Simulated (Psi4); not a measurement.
**GeH3 (SMILES [GeH3]): levels of theory compared**

Wanted: a comparison of 3 runs (UHF/3-21G, UHSE06/def2-TZVPP, UPBE/def2-TZVPP) of GeH3. 

The calculation is run with Psi4 1.11.

## (1) The structure to begin with

GeH3 has 4 atoms, charge 0, and is taken as a doublet. As SMILES, `[GeH3]`. One bond was lengthened or shortened from a relaxed shape.

Bond lengths: Ge1–H2 1.539 Å, Ge1–H3 1.539 Å, Ge1–H4 1.770 Å. Angles: H2–Ge1–H3 111.1°, H2–Ge1–H4 111.1°, H3–Ge1–H4 111.1°.

## (2) Energy and gradient at UHF/3-21G (run 1)

geh3.json reads:

```json
{
  "schema_name": "qcschema_input",
  "schema_version": 1,
  "molecule": {
    "schema_name": "qcschema_molecule",
    "schema_version": 2,
    "symbols": ["Ge", "H", "H", "H"],
    "geometry": [0.57602821, -0.61158907, -0.32405024, 2.16415404, -0.16655857, 2.07155557, -1.49775724, -2.5958015, 0.14705849, -0.73094607, 2.25293149, -1.45282144],
    "molecular_charge": 0,
    "molecular_multiplicity": 2,
    "fix_symmetry": "c1"
  },
  "driver": "gradient",
  "model": {
    "method": "hf",
    "basis": "3-21G"
  },
  "keywords": {
    "reference": "uhf",
    "puream": true,
    "e_convergence": 1e-09,
    "d_convergence": 1e-08,
    "scf_type": "pk",
    "maxiter": 100,
    "scf_properties": ["MAYER_INDICES", "QUADRUPOLE", "LOWDIN_CHARGES"]
  }
}
```

Run with:

```bash
$ psi4 --qcschema geh3.json -n 1 --memory 2200MB
```

stdout:

```text
[...]
  Running in c1 symmetry.
[...]
  Nuclear repulsion =   32.167327858341771
[...]
  Multiplicity = 2
[...]
  Nalpha       = 18
  Nbeta        = 17
[...]
    Number of basis functions: 28
[...]
   @UHF iter   1: -2066.56093193667994   -4.02597e+00   2.70933e-02 ADIIS/DIIS
[...]
   @UHF iter  13: -2067.00370016782517   -4.54747e-13   5.81643e-09 DIIS
[...]
   @S^2 Observed:                7.533940511E-01
[...]
    Orbital Energies [Eh]
    ---------------------
    Alpha Occupied:
       1A   -402.687851     2A    -51.915464     3A    -45.928378
       4A    -45.926058     5A    -45.925874     6A     -7.147308
       7A     -5.104034     8A     -5.099075     9A     -5.098718
      10A     -1.547830    11A     -1.547420    12A     -1.547172
      13A     -1.545547    14A     -1.545015    15A     -0.723252
      16A     -0.481654    17A     -0.449323    18A     -0.324809
    Alpha Virtual:
      19A      0.149796    20A      0.173359    21A      0.207280
      22A      0.371340    23A      0.423996    24A      0.424288
      25A      0.431066    26A      1.291177    27A      1.315976
[...]
  @UHF Final Energy: -2067.00370016782517
   => Energetics <=
    Nuclear Repulsion Energy =             32.1673278583417712
    One-Electron Energy =               -2949.7101023584073118
    Two-Electron Energy =                 850.5390743322403750
    Total Energy =                      -2067.0037001678251727
  UHF NO Occupations:
  HONO-2 :   16  A 1.9995464
  HONO-1 :   17  A 1.9990743
  HONO-0 :   18  A 1.0000000
  LUNO+0 :   19  A 0.0009257
  LUNO+1 :   20  A 0.0004536
[...]
 Multipole Moments:
 ------------------------------------------------------------------------------------
     Multipole            Electronic (a.u.)      Nuclear  (a.u.)        Total (a.u.)
 ------------------------------------------------------------------------------------
 L = 1.  Multiply by 2.5417464519 to convert [e a0] to [Debye]
 Dipole X            :          1.1115570           -0.9708335            0.1407235
 Dipole Y            :         -0.9167754            0.7177612           -0.1990141
 Dipole Z            :         -0.9577189            0.9412148           -0.0165041
 Magnitude           :                                                    0.2442992
 L = 2.  Multiply by 1.3450342976 to convert [e a0^2] to [Debye ang]
 Quadrupole XX       :        -24.2740293            8.4660253          -15.8080040
 Quadrupole XY       :         -1.0710466            1.1257126            0.0546660
[...]
  -Total Gradient:
     Atom            X                  Y                   Z
    ------   -----------------  -----------------  -----------------
       1        0.017988978479    -0.038794803324     0.014766790551
       2        0.000387377627    -0.001168134476     0.001156833595
       3        0.000120447426    -0.001349231646     0.001024450195
       4       -0.018496803530     0.041312169445    -0.016948074341
[...]
```

The result, in JSON:

```text
{
 "driver": "gradient",
 "model": {
  "method": "hf",
  "basis": "3-21G"
 },
 "success": true,
 "return_result": [0.017988978479179976, -0.03879480332418875, 0.014766790551392905, 0.0003873776267517004, -0.0011681344763131672, 0.0011568335948402009, 0.00012044742603539715, -0.0013492316462037357, 0.00102445019495314, -0.018496803530087244, 0.04131216944519542, -0.016948074341124664],
 "properties": {
  "calcinfo_nbasis": 28,
  "calcinfo_nmo": 28,
  "calcinfo_nalpha": 18,
  "calcinfo_nbeta": 17,
  "calcinfo_natom": 4,
  "nuclear_repulsion_energy": 32.16732785834177,
  "return_energy": -2067.003700167825,
  "return_gradient": [0.017988978479179976, -0.03879480332418875, 0.014766790551392905, 0.0003873776267517004, -0.0011681344763131672, 0.0011568335948402009, 0.00012044742603539715, -0.0013492316462037357, 0.00102445019495314, -0.018496803530087244, 0.04131216944519542, -0.016948074341124664],
  "scf_one_electron_energy": -2949.7101023584073,
  "scf_two_electron_energy": 850.5390743322404,
  "scf_dipole_moment": [0.14072346497842747, -0.19901413135707868, -0.016504079727361787],
  "scf_total_energy": -2067.003700167825,
  "scf_total_gradient": [0.017988978479179976, -0.03879480332418875, 0.014766790551392905, 0.0003873776267517004, -0.0011681344763131672, 0.0011568335948402009, 0.00012044742603539715, -0.0013492316462037357, 0.00102445019495314, -0.018496803530087244, 0.04131216944519542, -0.016948074341124664],
  "scf_iterations": 13
 }
}
```

It took 1.3 s on 1 thread of Intel Xeon 6975P-C (Granite Rapids), shared host; peak memory 0.19 GiB.

## (3) Energy and gradient at UHSE06/def2-TZVPP (run 2)

run.py reads:

```python
import psi4

psi4.set_memory(2200000000)
psi4.set_num_threads(1)
psi4.set_output_file('geh3.out', False)

m = psi4.geometry("""
0 2
Ge
H 1 1.539089
H 1 1.539135 2 111.11836
H 1 1.77 2 111.11763 3 124.27886
symmetry c1
no_reorient
no_com
""")

psi4.set_options({
    'reference': 'uks',
    'puream': True,
    'e_convergence': 1e-09,
    'd_convergence': 1e-08,
    'scf_type': 'pk',
    'dft_radial_points': 99,
    'dft_spherical_points': 590,
    'maxiter': 100,
})

energy_value = psi4.gradient('hse06/def2-TZVPP', molecule=m)
print('gradient / Eh bohr^-1')
print(energy_value.np.round(6))
for k, v in sorted(psi4.core.scalar_variables().items()):
    print(f'{k:45s} {v:18.10f}')
```

Run with:

```bash
$ python run.py
```

geh3.out:

```text
[...]
  Running in c1 symmetry.
[...]
  Nuclear repulsion =   32.167329184550184
[...]
  Multiplicity = 2
[...]
  Nalpha       = 18
  Nbeta        = 17
[...]
    Number of basis functions: 90
[...]
   @UKS iter   1: -2076.76448749963265   -1.69018e+00   3.47818e-02 ADIIS/DIIS
[...]
   @UKS iter  13: -2078.46261686701700   -1.81899e-12   4.94895e-09 DIIS
[...]
   @S^2 Observed:                7.518545541E-01
[...]
    Orbital Energies [Eh]
    ---------------------
    Alpha Occupied:
       1A   -399.099985     2A    -49.909411     3A    -44.384374
       4A    -44.382299     5A    -44.381820     6A     -6.279108
       7A     -4.434672     8A     -4.429280     9A     -4.428635
      10A     -1.226764    11A     -1.225566    12A     -1.225544
      13A     -1.222224    14A     -1.221403    15A     -0.548530
      16A     -0.352335    17A     -0.329475    18A     -0.218796
    Alpha Virtual:
      19A     -0.012948    20A      0.026094    21A      0.034232
      22A      0.136540    23A      0.158607    24A      0.158653
      25A      0.186406    26A      0.189205    27A      0.275754
[...]
  @UKS Final Energy: -2078.46261686701700
   => Energetics <=
    Nuclear Repulsion Energy =             32.1673291845501836
    One-Electron Energy =               -2960.1801348030198824
    Two-Electron Energy =                 910.2926254396661534
    DFT Exchange-Correlation Energy =     -60.7424366882130542
    Empirical Dispersion Energy =           0.0000000000000000
    VV10 Nonlocal Energy =                  0.0000000000000000
    Total Energy =                      -2078.4626168670170046
  UHF NO Occupations:
  HONO-2 :   16  A 1.9998637
  HONO-1 :   17  A 1.9993692
[...]
 Multipole Moments:
 ------------------------------------------------------------------------------------
     Multipole            Electronic (a.u.)      Nuclear  (a.u.)        Total (a.u.)
 ------------------------------------------------------------------------------------
 L = 1.  Multiply by 2.5417464519 to convert [e a0] to [Debye]
 Dipole X            :         -1.5093961            1.3962870           -0.1131091
 Dipole Y            :         -0.4377691            0.5176553            0.0798863
 Dipole Z            :         -0.3001605            0.3549643            0.0548038
 Magnitude           :                                                    0.1489259
[...]
  -Total Gradient:
     Atom            X                  Y                   Z
    ------   -----------------  -----------------  -----------------
       1       -0.031693336889     0.025151611797     0.017261502041
       2       -0.001334646337     0.000228547245    -0.000719086898
       3       -0.001335163267    -0.000574376203     0.000467225286
       4        0.034357753514    -0.024823784630    -0.017021984352
[...]
```

The script printed:

```text
gradient / Eh bohr^-1
[[-0.031693  0.025152  0.017262]
 [-0.001335  0.000229 -0.000719]
 [-0.001335 -0.000574  0.000467]
 [ 0.034358 -0.024824 -0.017022]]
CURRENT ENERGY                                  -2078.4626168670
CURRENT REFERENCE ENERGY                        -2078.4626168670
DD SOLVATION ENERGY                                 0.0000000000
DFT FUNCTIONAL TOTAL ENERGY                     -2078.4626168670
DFT TOTAL ENERGY                                -2078.4626168670
DFT VV10 ENERGY                                     0.0000000000
DFT XC ENERGY                                     -60.7424366882
GRID ELECTRONS ALPHA                               18.0000000428
GRID ELECTRONS BETA                                17.0000000366
GRID ELECTRONS TOTAL                               35.0000000794
NUCLEAR REPULSION ENERGY                           32.1673291846
ONE-ELECTRON ENERGY                             -2960.1801348030
PCM POLARIZATION ENERGY                             0.0000000000
PE ENERGY                                           0.0000000000
SCF ITERATION ENERGY                            -2078.4626168670
SCF ITERATIONS                                     13.0000000000
SCF TOTAL ENERGY                                -2078.4626168670
TWO-ELECTRON ENERGY                               910.2926254397
XC GRID RADIAL POINTS                              99.0000000000
XC GRID SPHERICAL POINTS                          590.0000000000
XC GRID TOTAL POINTS                           222916.0000000000
```

Run time: 28 s. Hardware: 1 thread of Intel Xeon 6975P-C (Granite Rapids), shared host; peak memory 0.94 GiB.

## (4) Energy and forces at UPBE/def2-TZVPP (run 3)

geh3.xyz reads:

```xyz
4
GeH3
Ge     0.304821    -0.323639    -0.171480
H      1.145221    -0.088139     1.096220
H     -0.792579    -1.373639     0.077820
H     -0.386800     1.192200    -0.768800
```

geh3.py reads:

```python
import psi4

psi4.set_memory(2200000000)
psi4.set_num_threads(1)
psi4.set_output_file('run.log', False)

with open('geh3.xyz') as f:
    atoms = ''.join(f.readlines()[2:])
molecule = psi4.geometry('0 2\n' + atoms + 'symmetry c1\nno_reorient\nno_com')

options = {'basis': 'def2-TZVPP', 'reference': 'uks', 'puream': True, 'e_convergence': 1e-09, 'd_convergence': 1e-08, 'scf_type': 'pk', 'dft_radial_points': 99, 'dft_spherical_points': 590, 'maxiter': 100}
psi4.set_options(options)

E, wfn = psi4.gradient("pbe", return_wfn=True)
psi4.oeprop(wfn, "QUADRUPOLE", "LOWDIN_CHARGES", "WIBERG_LOWDIN_INDICES", title="PBE")
print('gradient / Eh bohr^-1')
print(E.np.round(6))
print(f'energy = {wfn.energy():.10f} Eh')
for k, v in sorted(psi4.core.scalar_variables().items()):
    print(f'{k:45s} {v:18.10f}')
```

Run with:

```bash
$ python geh3.py
```

run.log:

```text
[...]
  Running in c1 symmetry.
[...]
  Nuclear repulsion =   32.167327844670794
[...]
  Multiplicity = 2
[...]
  Nalpha       = 18
  Nbeta        = 17
[...]
    Number of basis functions: 90
[...]
   @UKS iter   1: -2076.56509481528565   -1.29848e+00   3.62327e-02 DIIS/ADIIS
[...]
   @UKS iter  13: -2078.41171636532681   -4.54747e-13   2.01396e-09 DIIS
[...]
   @S^2 Observed:                7.516520143E-01
[...]
    Orbital Energies [Eh]
    ---------------------
    Alpha Occupied:
       1A   -397.068394     2A    -49.174323     3A    -43.789013
       4A    -43.787263     5A    -43.786786     6A     -5.977307
       7A     -4.195745     8A     -4.191297     9A     -4.190485
      10A     -1.100501    11A     -1.099281    12A     -1.099206
      13A     -1.096100    14A     -1.095304    15A     -0.498205
      16A     -0.318726    17A     -0.298656    18A     -0.194007
    Alpha Virtual:
      19A     -0.031113    20A      0.009235    21A      0.018535
      22A      0.121695    23A      0.142548    24A      0.142698
      25A      0.170690    26A      0.173243    27A      0.254634
[...]
  @UKS Final Energy: -2078.41171636532681
   => Energetics <=
    Nuclear Repulsion Energy =             32.1673278446707940
    One-Electron Energy =               -2959.7531204195820465
    Two-Electron Energy =                 928.8852927115042348
    DFT Exchange-Correlation Energy =     -79.7112165019193952
    Empirical Dispersion Energy =           0.0000000000000000
    VV10 Nonlocal Energy =                  0.0000000000000000
    Total Energy =                      -2078.4117163653268108
  UHF NO Occupations:
  HONO-2 :   16  A 1.9998101
  HONO-1 :   17  A 1.9995752
[...]
  -Total Gradient:
     Atom            X                  Y                   Z
    ------   -----------------  -----------------  -----------------
       1        0.013186297938    -0.035492515265     0.019737189863
       2       -0.001625914289    -0.001703065382    -0.003822832113
       3        0.003916501172     0.001969918863    -0.000902129208
       4       -0.015476991096     0.035225677867    -0.015012045338
[...]
 Multipole Moments:
 ------------------------------------------------------------------------------------
     Multipole            Electronic (a.u.)      Nuclear  (a.u.)        Total (a.u.)
 ------------------------------------------------------------------------------------
 L = 1.  Multiply by 2.5417464519 to convert [e a0] to [Debye]
 Dipole X            :        -18.3143397           18.3683534            0.0540136
 Dipole Y            :         19.9586736          -20.0802789           -0.1216053
 Dipole Z            :          9.6545771           -9.6038149            0.0507621
 Magnitude           :                                                    0.1424153
 L = 2.  Multiply by 1.3450342976 to convert [e a0^2] to [Debye ang]
 Quadrupole XX       :        -33.1714443           18.0789935          -15.0924508
 Quadrupole XY       :          9.4082739           -9.3927111            0.0155628
[...]
```

On the terminal:

```text
gradient / Eh bohr^-1
[[ 0.013186 -0.035493  0.019737]
 [-0.001626 -0.001703 -0.003823]
 [ 0.003917  0.00197  -0.000902]
 [-0.015477  0.035226 -0.015012]]
energy = -2078.4117163653 Eh
CURRENT ENERGY                                  -2078.4117163653
CURRENT REFERENCE ENERGY                        -2078.4117163653
DD SOLVATION ENERGY                                 0.0000000000
DFT FUNCTIONAL TOTAL ENERGY                     -2078.4117163653
DFT TOTAL ENERGY                                -2078.4117163653
DFT VV10 ENERGY                                     0.0000000000
DFT XC ENERGY                                     -79.7112165019
GRID ELECTRONS ALPHA                               18.0000000433
GRID ELECTRONS BETA                                17.0000000371
GRID ELECTRONS TOTAL                               35.0000000804
NUCLEAR REPULSION ENERGY                           32.1673278447
ONE-ELECTRON ENERGY                             -2959.7531204196
PCM POLARIZATION ENERGY                             0.0000000000
PE ENERGY                                           0.0000000000
SCF ITERATION ENERGY                            -2078.4117163653
SCF ITERATIONS                                     13.0000000000
SCF TOTAL ENERGY                                -2078.4117163653
TWO-ELECTRON ENERGY                               928.8852927115
XC GRID RADIAL POINTS                              99.0000000000
XC GRID SPHERICAL POINTS                          590.0000000000
XC GRID TOTAL POINTS                           222919.0000000000
```

It took 14 s on 1 thread of Intel Xeon 6975P-C (Granite Rapids), shared host; peak memory 0.88 GiB.

## (5) Overview of the runs

```csv
run,level,integration grid,energy (Eh),dipole moment (D),HOMO energy (eV),LUMO energy (eV),wall time
1,UHF/3-21G,–,-2067.003700,0.62,-8.84,0.79,1.3 s
2,UHSE06/def2-TZVPP,99 radial × 590 angular,-2078.462617,0.38,-5.95,-3.28,28 s
3,UPBE/def2-TZVPP,99 radial × 590 angular,-2078.411716,0.36,-5.28,-3.84,14 s
```

## (6) Outcome

| quantity | value |
| --- | --- |
| run 3: total energy | -2078.41172 Eh |
| run 3: dipole moment | 0.36 D |
| run 3: HOMO energy (highest over α and β) | -5.28 eV |
| run 3: LUMO energy (lowest over α and β) | -3.84 eV |
| run 3: ⟨S²⟩ | 0.752 |
| run 3: largest force on an atom | 2.196 eV/Å |

In words: The dipole moment (its size) runs from 0.36 D (UPBE/def2-TZVPP) to 0.62 D (UHF/3-21G). The two ends differ in method and basis. Totals of different functionals can't be ranked against each other. All runs together took 43 s, the longest 28 s.
